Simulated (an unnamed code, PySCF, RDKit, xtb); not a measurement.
**CH5FN2OW: which of the isomers drawn lies lowest?**

A sample of isomers of CH5FN2OW is drawn. Aim: find which of them has the lowest free energy at 298.15 K, then its properties. The sample is small against all isomers, and the most stable one of this formula need not be in it. One structure proposed beforehand is put among the starts (marked given), to see whether the search confirms or beats it.

Plan: many cheap relaxations first (GFN2-xTB), then density-functional screening, relaxation at PBE0-D4/def2-SVP, vibrations (at GFN2-xTB) and a final energy. The numbers are computed, not measured.

1 further run of the same task is left out (set aside as unsound or not needed).

**1. Possible bonding patterns**

Isomers were drawn by moving bonds and hydrogen atoms under normal valences; this is a sample, not all of them. O–O, O–halogen and N–halogen bonds and N–N–N chains are not drawn. That gives 1 candidate.

```tsv
label	SMILES	spin
c848	C[O][W](=[NH])(=[NH])[F]	singlet
```

Candidates are built by distance geometry, with a force field where one applies, in up to four conformers (letters a to d). 6 more come from a given structure, shaken or with two atoms exchanged.

**2. First filter: tight binding**

All 10 starts are relaxed the same way. One of them, c851 (given structure with two atoms exchanged), in full:

Contents of start.xyz:

```xyz
11
c851
C     -0.641890     2.681490     0.019760
F     -0.139110    -1.287440     1.659530
N      1.631080     1.073180    -1.189350
N     -1.156130     0.399410    -1.911450
O     -0.181790    -0.131560     0.873670
W     -0.060690     0.963710    -0.610540
H      0.849840    -1.763350     1.566160
H     -0.917060    -1.993560     1.330950
H     -0.313040    -1.029440     2.712640
H      2.521360     1.050150    -1.689780
H     -1.592580     0.037400    -2.761600
```

Run with:

```bash
$ xtb start.xyz --gfn 2 --opt
```

Output (excerpt; [...] marks lines left out):

```text
* xtb version 6.7.1
[...]
          :  # basis functions                  35          :
[...]
          :  # electrons                        38          :
[...]
          :  Hamiltonian                  GFN2-xTB          :
[...]
          :  net charge                          0          :
          :  unpaired electrons                  0          :
[...]
   *** convergence criteria satisfied after 71 iterations ***
[...]
   *** GEOMETRY OPTIMIZATION CONVERGED AFTER 120 ITERATIONS ***
[...]
   *** convergence criteria satisfied after 3 iterations ***
[...]
         ::                     SUMMARY                     ::
         :::::::::::::::::::::::::::::::::::::::::::::::::::::
         :: total energy             -21.984908722434 Eh    ::
         :: gradient norm              0.000523570835 Eh/a0 ::
         :: HOMO-LUMO gap              2.652423477869 eV    ::
         ::.................................................::
         :: SCC energy               -22.091240586539 Eh    ::
         :: -> isotropic ES           -0.236308446469 Eh    ::
         :: -> anisotropic ES         -0.007459978545 Eh    ::
         :: -> anisotropic XC          0.003329585160 Eh    ::
         :: -> dispersion             -0.009370872008 Eh    ::
         :: repulsion energy           0.106331864105 Eh    ::
         :: add. restraining           0.000000000000 Eh    ::
         :: total charge              -0.000000000000 e     ::
         :::::::::::::::::::::::::::::::::::::::::::::::::::::
[...]
        19        2.0000           -0.3435532              -9.3486 (HOMO)
        20                         -0.2460784              -6.6961 (LUMO)
[...]
     #   Z          covCN         q      C6AA      α(0)
     1   6          2.689    -0.080    29.969     8.959
     2   9          0.752    -0.451    14.190     4.449
     3   7          2.674    -0.397    30.285     8.173
     4   7          2.671    -0.382    29.874     8.118
     5   8          1.632    -0.659    26.636     6.966
     6  74          5.941     1.663   329.956    40.063
     7   1          0.864    -0.203    11.093     5.217
     8   1          0.878    -0.212    11.803     5.378
     9   1          0.805     0.324     0.653     1.269
    10   1          0.859     0.193     1.143     1.675
    11   1          0.859     0.205     1.083     1.630
[...]
     #   Z sym  total        # sym  WBO       # sym  WBO       # sym  WBO
 ---------------------------------------------------------------------------
     1   6      3.059 --     3      1.403     4      1.284     6      0.307
     2   9      0.919 --     6      0.731
     3   7      3.287 --     1      1.403    10      0.897     6      0.723
                             4      0.149
     4   7      3.304 --     1      1.284    11      0.888     6      0.850
                             3      0.149
     5   8      1.961 --     6      0.915     9      0.838
     6  74      5.274 --     5      0.915     4      0.850     7      0.809
                             8      0.804     2      0.731     3      0.723
                             1      0.307
     7   1      0.959 --     6      0.809
     8   1      0.955 --     6      0.804
     9   1      0.895 --     5      0.838
[...]
molecular dipole:
                 x           y           z       tot (Debye)
 q only:       -0.742       0.259      -0.556
   full:       -0.675       0.532       0.425       2.436
molecular quadrupole (traceless):
[...]
          | TOTAL ENERGY              -21.984908722434 Eh   |
          | GRADIENT NORM               0.000523570835 Eh/α |
          | HOMO-LUMO GAP               2.652423477869 eV   |
           -------------------------------------------------
[...]
```

**3. What the search left**

9 of the 10 relaxations converged; 5 ended on a minimum already found. 4 distinct structures remain:

```tsv
label	start	SMILES after	spin	energy (kcal/mol)
c154	altered	[NH][C]12[NH][WH3]1([F])[O]2 ‡	singlet	0.0
c970	altered	[OH][WH2]12([F])[NH][C]1[NH]2 ‡	singlet	58.0
c848a	given	C[O][W](=[NH])(=[NH])[F]	singlet	156.5
c479	altered	[CH3][W]1([NH])([F])[NH][O]1 ‡	singlet	165.7
```

‡ marks the bonded skeleton alone, with all bonds drawn single: no Lewis structure was assigned that passes a check against the bond lengths.

**4. Screening with a density functional**

A choice of the minima (the low ones first, few conformers of a pattern, up to a cap) and the lowest that fell apart get a single point at r2SCAN-D4/def2-SVP on the tight-binding geometry. The lowest singlets are also tried as triplets at the same geometry (label ending in t). The first, c848a:

Contents of input.yaml:

```yaml
basis:
  gaussian:
    orbitals: def2-SVP
crystal:
  periodic: [false, false, false]
  atoms:
    - {symbol: C, position_ang: [-0.139110, -1.287440, 1.659530]}
    - {symbol: F, position_ang: [-0.641890, 2.681490, 0.019760]}
    - {symbol: "N", position_ang: [1.631080, 1.073180, -1.189350]}
    - {symbol: N, position_ang: [-1.156130, 0.399410, -1.911450]}
    - {symbol: O, position_ang: [-0.181790, -0.131560, 0.873670]}
    - {symbol: W, position_ang: [-0.060690, 0.963710, -0.610540]}
    - {symbol: H, position_ang: [0.849840, -1.763350, 1.566160]}
    - {symbol: H, position_ang: [-0.917060, -1.993560, 1.330950]}
    - {symbol: H, position_ang: [-0.313040, -1.029440, 2.712640]}
    - {symbol: H, position_ang: [2.521360, 1.050150, -1.689780]}
    - {symbol: H, position_ang: [-1.592580, 0.037400, -2.761600]}
hamiltonian:
  xc: r2scan
  dispersion: d4
scf:
  lower_state_search: "off"
output: {orbitals: {seedname: orbitals}}
```

Run with:

```bash
$ dft run input.yaml --threads 2 --pin off --max-ram 6090MiB --events-out events.jsonl --progress --plain --runs-dir runs
```

Output (excerpt; [...] marks lines left out):

```text
Warning: RAYON_NUM_THREADS=2 ignored (pool sized by the plan → 2); use --threads N
Functional definition: r2SCAN
  name "r2SCAN"
[...]
1390 factors; their error is unknown
[...]
mean field -10681.30628706 eV, -392.5307659999 hartree, gradient 9.1e-6 eV, S^2 0.000000; 0 other end points of the search recorded, 0 dependent functions left out
reference -10681.30630979 eV, -392.5307668353 hartree; 28, 28 occupied and 99, 99 virtual orbitals, 1390 factors
Total energy: -10681.36788605 eV, -392.5330297210 hartree
Checks for a lower state left out: stability, starts, cluster_reference, orbital_swaps, neighbouring_geometries, increment
```

Wall time 2.9 s (2 threads of Arm Neoverse V2, shared host); peak memory 0.16 GiB.

Relative energies in kcal/mol, each column from its lowest structure that stays in one piece:

```tsv
label	SMILES	spin	GFN2-xTB	r2SCAN-D4/def2-SVP
c848a	C[O][W](=[NH])(=[NH])[F]	singlet	156.5	0.0
c479	[CH3][W]1([NH])([F])[NH][O]1 ‡	singlet	165.7	57.8
c848at	C[O][W](=[NH])(=[NH])[F]	triplet	–	85.4
c479t	[CH3][W]1([NH])([F])[NH][O]1 ‡	triplet	–	110.6
c970	[OH][WH2]12([F])[NH][C]1[NH]2 ‡	singlet	58.0	123.4
c970t	[OH][WH2]12([F])[NH][C]1[NH]2 ‡	triplet	–	139.4
c154	[NH][C]12[NH][WH3]1([F])[O]2 ‡	singlet	0.0	150.4
```

‡ marks the bonded skeleton alone, with all bonds drawn single: no Lewis structure was assigned that passes a check against the bond lengths.

**5. Refinement at PBE0-D4/def2-SVP**

3 candidates are relaxed at PBE0-D4/def2-SVP (chosen among the lowest in one piece, with other spins of them). The first, c848a:

input.yaml, as its differences from that of step 4:

```diff
@@ -1,4 +1 @@
-basis:
-  gaussian:
-    orbitals: def2-SVP
 crystal:
@@ -17,4 +14,7 @@
     - {symbol: H, position_ang: [-1.592580, 0.037400, -2.761600]}
+basis:
+  gaussian:
+    orbitals: def2-SVP
 hamiltonian:
-  xc: r2scan
+  xc: {name: PBE0}
   dispersion: d4
@@ -22,2 +22,3 @@
   lower_state_search: "off"
-output: {orbitals: {seedname: orbitals}}
+relax:
+  f_tol: 0.006
```

Run with:

```bash
$ dft run input.yaml --threads 2 --pin off --max-ram 6090MiB --events-out events.jsonl --progress --plain --runs-dir runs
```

Output (excerpt; [...] marks lines left out):

```text
Warning: RAYON_NUM_THREADS=2 ignored (pool sized by the plan → 2); use --threads N
[...]
Functional definition: PBE0
  name "PBE0"
[...]
1387 factors; integrals over basis functions are off by at most 3.6e-4 eV
[...]
mean field -10674.57032151 eV, -392.2832238317 hartree, gradient 2.9e-6 eV, S^2 0.000000; 0 other end points of the search recorded, 0 dependent functions left out
[...]
reference -10674.57037187 eV, -392.2832256825 hartree; 28, 28 occupied and 99, 99 virtual orbitals, 1387 factors
relax step   1: F+E_penalty+E_count = -10674.77885759 eV  Δ(F+E_penalty+E_count) = +0.000e0 eV  max|allowed force component| = 2.044e0 eV/Å  Δτ_max = 0.0000 Å  (18 SCF iters, accepted)
[...]
relax step   3: F+E_penalty+E_count = -10674.99298160 eV  Δ(F+E_penalty+E_count) = -3.318e-2 eV  max|allowed force component| = 3.156e-1 eV/Å  Δτ_max = 0.0701 Å  (24 SCF iters, accepted)
[...]
Atom 2 at     1.538204     0.990579    -1.042656 Å, force    -0.001120     0.000309     0.000701 eV/Å
Atom 3 at    -1.156304     0.380009    -1.705287 Å, force    -0.000014     0.001507     0.001309 eV/Å
Atom 4 at    -0.259725     0.034396     1.054336 Å, force     0.001284    -0.000724    -0.000681 eV/Å
Atom 5 at    -0.115513     1.079453    -0.490732 Å, force    -0.000974    -0.001248     0.003202 eV/Å
Atom 6 at     0.932633    -1.601660     1.452176 Å, force    -0.001051     0.000719     0.000651 eV/Å
Atom 7 at    -0.774357    -1.963621     1.033087 Å, force    -0.000177    -0.000320    -0.000318 eV/Å
Atom 8 at    -0.372470    -1.256603     2.628083 Å, force     0.000211     0.000348    -0.000515 eV/Å
Atom 9 at     2.306581     0.771587    -1.666827 Å, force     0.001850     0.000158    -0.001372 eV/Å
Atom 10 at    -1.401493    -0.067191    -2.581641 Å, force    -0.000276    -0.001328    -0.001060 eV/Å
Dipole moment:     0.171972    -0.668164    -0.099672 e Å
Checks for a lower state left out: stability, starts, cluster_reference, orbital_swaps, neighbouring_geometries, increment
```

Wall time 32 s (2 threads of Arm Neoverse V2, shared host); peak memory 0.27 GiB.

Energy change by step (eV): 0.0000, -0.1809, -0.2141, -0.2369, -0.2475, -0.2519, -0.2548, -0.2550, -0.2550.

After the run. Bond lengths: C1–O5 1.393 Å, F2–W6 1.887 Å, N3–W6 1.746 Å, N4–W6 1.746 Å, O5–W6 1.871 Å, C1–H7 1.104 Å, C1–H8 1.104 Å, C1–H9 1.102 Å, N3–H10 1.014 Å, N4–H11 1.014 Å. Some angles: C1–O5–W6 143.9°, F2–W6–N3 109.1°, F2–W6–N4 109.1°, F2–W6–O5 114.0°, N3–W6–N4 108.9°, N3–W6–O5 107.8°, N4–W6–O5 107.7°, O5–C1–H7 110.9°, O5–C1–H8 110.9°, O5–C1–H9 109.1°.

**6. The relaxed candidates**

```tsv
label	spin	r2SCAN-D4/def2-SVP (kcal/mol)	PBE0-D4/def2-SVP, relaxed (kcal/mol)	time
c848a	singlet	0.0	0.0	32 s
c479	singlet	57.8	52.2	58 s
c848at	triplet	85.4	59.6	2.5 min
```

c848a: Bond lengths: C1–O5 1.393 Å, F2–W6 1.887 Å, N3–W6 1.746 Å, N4–W6 1.746 Å, O5–W6 1.871 Å, C1–H7 1.104 Å, C1–H8 1.104 Å, C1–H9 1.102 Å, N3–H10 1.014 Å, N4–H11 1.014 Å. Some angles: C1–O5–W6 143.9°, F2–W6–N3 109.1°, F2–W6–N4 109.1°, F2–W6–O5 114.0°, N3–W6–N4 108.9°, N3–W6–O5 107.8°, N4–W6–O5 107.7°, O5–C1–H7 110.9°, O5–C1–H8 110.9°, O5–C1–H9 109.1°.

c479: Bond lengths: N4–O5 1.429 Å, C1–W6 2.095 Å, F2–W6 1.883 Å, N3–W6 1.743 Å, N4–W6 1.903 Å, O5–W6 1.956 Å, C1–H7 1.102 Å, C1–H8 1.103 Å, C1–H9 1.102 Å, N3–H10 1.017 Å, N4–H11 1.024 Å. Some angles: N4–O5–W6 66.3°, O5–N4–W6 70.3°, C1–W6–F2 102.2°, C1–W6–N3 104.7°, C1–W6–N4 108.0°, C1–W6–O5 117.3°, F2–W6–N3 103.2°, F2–W6–N4 130.4°, F2–W6–O5 87.9°, N3–W6–N4 105.9°.

c848at: Bond lengths: C1–O5 1.392 Å, F2–W6 1.898 Å, N3–W6 1.846 Å, N4–W6 1.797 Å, O5–W6 1.889 Å, C1–H7 1.104 Å, C1–H8 1.105 Å, C1–H9 1.102 Å, N3–H10 1.019 Å, N4–H11 1.017 Å. Some angles: C1–O5–W6 137.1°, F2–W6–N3 100.1°, F2–W6–N4 140.9°, F2–W6–O5 93.6°, N3–W6–N4 93.1°, N3–W6–O5 137.5°, N4–W6–O5 101.1°, O5–C1–H7 111.5°, O5–C1–H8 111.1°, O5–C1–H9 109.2°.

**7. Harmonic analysis of the finalists**

The lowest few in one piece go on as finalists. In this search the thermal terms come from GFN2-xTB at its own nearest minimum. The first, c848a:

Contents of start.xyz:

```xyz
11
c848a
C     -0.110095    -1.255771     1.558287
F     -0.587472     2.888812    -0.238835
N      1.538204     0.990579    -1.042656
N     -1.156304     0.380009    -1.705287
O     -0.259725     0.034396     1.054336
W     -0.115513     1.079453    -0.490732
H      0.932633    -1.601660     1.452176
H     -0.774357    -1.963621     1.033087
H     -0.372470    -1.256603     2.628083
H      2.306581     0.771587    -1.666827
H     -1.401493    -0.067191    -2.581641
```

Run with:

```bash
$ xtb start.xyz --gfn 2 --ohess tight
```

Output (excerpt; [...] marks lines left out):

```text
* xtb version 6.7.1
[...]
          :  # basis functions                  35          :
[...]
          :  # electrons                        38          :
[...]
          :  Hamiltonian                  GFN2-xTB          :
[...]
          :  net charge                          0          :
          :  unpaired electrons                  0          :
[...]
   *** convergence criteria satisfied after 25 iterations ***
[...]
   *** GEOMETRY OPTIMIZATION CONVERGED AFTER 15 ITERATIONS ***
[...]
   *** convergence criteria satisfied after 4 iterations ***
[...]
         ::                     SUMMARY                     ::
         :::::::::::::::::::::::::::::::::::::::::::::::::::::
         :: total energy             -21.827914644843 Eh    ::
         :: gradient norm              0.000140792184 Eh/a0 ::
         :: HOMO-LUMO gap              2.672819804399 eV    ::
         ::.................................................::
         :: SCC energy               -21.974115636742 Eh    ::
         :: -> isotropic ES           -0.002778106881 Eh    ::
         :: -> anisotropic ES          0.006255689620 Eh    ::
         :: -> anisotropic XC          0.008177220323 Eh    ::
         :: -> dispersion             -0.006661593561 Eh    ::
         :: repulsion energy           0.146200991900 Eh    ::
         :: add. restraining           0.000000000000 Eh    ::
         :: total charge              -0.000000000000 e     ::
         :::::::::::::::::::::::::::::::::::::::::::::::::::::
[...]
        19        2.0000           -0.3492375              -9.5032 (HOMO)
        20                         -0.2510133              -6.8304 (LUMO)
[...]
molecular dipole:
                 x           y           z       tot (Debye)
 q only:        0.223      -1.462       0.412
   full:       -0.109      -1.016       1.346       4.296
molecular quadrupole (traceless):
[...]
          | TOTAL ENERGY              -21.827914644856 Eh   |
          | TOTAL ENTHALPY            -21.751196638891 Eh   |
          | TOTAL FREE ENERGY         -21.797336014831 Eh   |
          | GRADIENT NORM               0.000140790318 Eh/α |
[...]
```

**8. Zero-point energy and free-energy terms**

As xtb prints them, at 298.15 K, with its own treatment of low modes:

```tsv
label	SMILES	spin	lowest mode (cm⁻¹)	zero-point (kcal/mol)	G − E (kcal/mol)
c848a	C[O][W](=[NH])(=[NH])[F]	singlet	36	41.6	19.2
c479	[CH3][W]1([NH])([F])[NH][O]1 ‡	singlet	45	40.0	17.9
c848at	C[O][W](=[NH])(=[NH])[F]	triplet	26i	40.7	18.8
```

‡ marks the bonded skeleton alone, with all bonds drawn single: no Lewis structure was assigned that passes a check against the bond lengths.

c848at keeps an imaginary mode, a small one that points to a nearly free motion; the harmonic terms are rough for it.

**9. Energies at the top level**

Single points at CCSD(T)/def2-SVP on the refined geometries decide the order.

c848a, CCSD(T)/def2-SVP:

Contents of input.yaml:

```yaml
crystal:
  periodic: [false, false, false]
  atoms:
    - {symbol: C, position_ang: [-0.110095, -1.255771, 1.558287]}
    - {symbol: F, position_ang: [-0.587472, 2.888812, -0.238835]}
    - {symbol: "N", position_ang: [1.538204, 0.990579, -1.042656]}
    - {symbol: "N", position_ang: [-1.156304, 0.380009, -1.705287]}
    - {symbol: O, position_ang: [-0.259725, 0.034396, 1.054336]}
    - {symbol: W, position_ang: [-0.115513, 1.079453, -0.490732]}
    - {symbol: H, position_ang: [0.932633, -1.601660, 1.452176]}
    - {symbol: H, position_ang: [-0.774357, -1.963621, 1.033087]}
    - {symbol: H, position_ang: [-0.372470, -1.256603, 2.628083]}
    - {symbol: H, position_ang: [2.306581, 0.771587, -1.666827]}
    - {symbol: H, position_ang: [-1.401493, -0.067191, -2.581641]}
basis:
  gaussian:
    orbitals: def2-SVP
correlation:
  method: ccsd_t
  frozen_orbitals: {H: 0, "N": 1, W: 0, F: 1, O: 1, C: 1}
```

Run with:

```bash
$ dft run input.yaml --threads 2 --pin off --max-ram 6090MiB --events-out events.jsonl --progress --plain --runs-dir runs
```

Output (excerpt; [...] marks lines left out):

```text
Warning: RAYON_NUM_THREADS=2 ignored (pool sized by the plan → 2); use --threads N
Functional definition: HF
  name "HF"
[...]
1264 factors; integrals over basis functions are off by at most 1.3e-3 eV
[...]
mean field -10617.31566955 eV, -390.1791541810 hartree, gradient 2.8e-6 eV, S^2 0.000000; 0 other end points of the search recorded, 0 dependent functions left out
5 core orbitals not correlated: weight in the atoms' cores, before any rotation towards them, 1.000 or more for the frozen orbitals, at most 0.000 for the correlated occupied ones
reference -10617.31566955 eV, -390.1791541810 hartree; 23, 23 occupied and 99, 99 virtual orbitals, 1264 factors
second order -33.69770456 eV of doubles, -0.00000000 eV of singles
cycle   1  -31.22538264 eV  change     2.5e0 eV  update   2.5e-1
[...]
cycle  10  -32.99579170 eV  change   -2.3e-5 eV  update   3.5e-5
perturbative correction -1.42451812 eV, -0.0523500752 hartree
Total energy: -10651.73597937 eV, -391.4440772359 hartree
```

Wall time 46 s (2 threads of Arm Neoverse V2, shared host); peak memory 1 GiB.

**10. c848a at MP2/def2-TZVPP**

input.yaml, as its differences from that of step 9:

```diff
@@ -5,4 +5,4 @@
     - {symbol: F, position_ang: [-0.587472, 2.888812, -0.238835]}
-    - {symbol: "N", position_ang: [1.538204, 0.990579, -1.042656]}
-    - {symbol: "N", position_ang: [-1.156304, 0.380009, -1.705287]}
+    - {symbol: N, position_ang: [1.538204, 0.990579, -1.042656]}
+    - {symbol: N, position_ang: [-1.156304, 0.380009, -1.705287]}
     - {symbol: O, position_ang: [-0.259725, 0.034396, 1.054336]}
@@ -15,6 +15,4 @@
 basis:
-  gaussian:
-    orbitals: def2-SVP
-correlation:
-  method: ccsd_t
-  frozen_orbitals: {H: 0, "N": 1, W: 0, F: 1, O: 1, C: 1}
+  gaussian: {orbitals: def2-TZVPP}
+correlation: {method: mp2, frozen_orbitals: {H: 0, "N": 1, W: 0, F: 1, O: 1, C: 1}}
+total_charge: 0
```

Run with:

```bash
$ dft run input.yaml --threads 2 --pin off --max-ram 6090MiB --events-out events.jsonl --progress --plain --runs-dir runs
```

Output:

```text
Warning: RAYON_NUM_THREADS=2 ignored (pool sized by the plan → 2); use --threads N
[... 2 set-up lines as earlier in the session ...]
  exchange = exact_x
  correlation = 0
1763 factors; integrals over basis functions are off by at most 1.1e-3 eV
mean field evaluation 1: about -10618.1160 eV, gradient 7.6e1 eV
mean field evaluation 2: about -10618.4095 eV, gradient 7.7e1 eV
mean field evaluation 4: about -10628.7427 eV, gradient 1.1e1 eV
mean field evaluation 8: about -10629.0447 eV, gradient 1.1e0 eV
mean field evaluation 16: about -10629.0480 eV, gradient 6.6e-6 eV
mean field -10629.04804100 eV, -390.6103108793 hartree, gradient 6.6e-6 eV, S^2 0.000000; 0 other end points of the search recorded, 0 dependent functions left out
5 core orbitals not correlated: weight in the atoms' cores, before any rotation towards them, 1.000 or more for the frozen orbitals, at most 0.000 for the correlated occupied ones
reference -10629.04804100 eV, -390.6103108793 hartree; 23, 23 occupied and 253, 253 virtual orbitals, 1763 factors
second order -43.40897308 eV of doubles, -0.00000000 eV of singles
Total energy: -10672.45701408 eV, -392.2055612163 hartree
```

Wall time 8.4 s (2 threads of Arm Neoverse V2, shared host); peak memory 0.77 GiB.

[end of part 1 of 2]
